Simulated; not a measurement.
# Al3Os: one candidate of a structure search

Method: DFT PBE, scalar-relativistic, plane waves, PAW.

## 1. The starting structure

The structure is cubic, space group Im-3m (No. 229). The conventional cell has a = 5.071 Å, b = 5.071 Å, c = 5.071 Å, α = 90.00°, β = 90.00°, γ = 90.00°. Around Al (site symmetry 4/mmm) lie 4 Al at 2.54 Å and 2 Os at 2.54 Å. Os (site symmetry m-3m) has 6 Al at 2.54 Å as nearest neighbours.

Coordinates:

```xyz
4
Lattice="-2.5357 2.5357 2.5357 2.5357 -2.5357 2.5357 2.5357 2.5357 -2.5357" Properties=species:S:1:pos:R:3 pbc="T T T"
Al    2.5357    0.0000    0.0000
Al    0.0000    2.5357    0.0000
Al    0.0000    0.0000    2.5357
Os    0.0000    0.0000    0.0000
```

The cell is invented: random cell by space group and Wyckoff sites (Im-3m, No. 229). Lengths come from tabulated atomic sizes and are only a guess.

## 2. A first look at the guess

The input, input.yaml:

```yaml
crystal:
  lattice:
    - [-2.53574364, 2.53574364, 2.53574364]
    - [2.53574364, -2.53574364, 2.53574364]
    - [2.53574364, 2.53574364, -2.53574364]
  atoms:
    - { symbol: Al, position: [0.0, 0.5, 0.5] }
    - { symbol: Al, position: [0.5, 0.0, 0.5] }
    - { symbol: Al, position: [0.5, 0.5, 0.0] }
    - { symbol: Os, position: [0.0, 0.0, 0.0] }
basis:
  ecutwfc: 420
kpoints:
  mp_grid: { grid: [6, 6, 6] }
hamiltonian:
  xc: pbe
scf:
  occupations: { method: gaussian, width: 0.1 }
  lower_state_search: "off"
output:
  forces: true
  stress: true
  eigenvalues: true
```

Launch:

```
> dft run input.yaml --threads 1 --pin off --max-ram 2048MiB --backend cpu --events-out ev --progress --plain --runs-dir out
```

What time and memory should one allow on 1 thread of Arm Neoverse V1, shared host?

About 1.2 s, with a peak of 0.29 GiB.
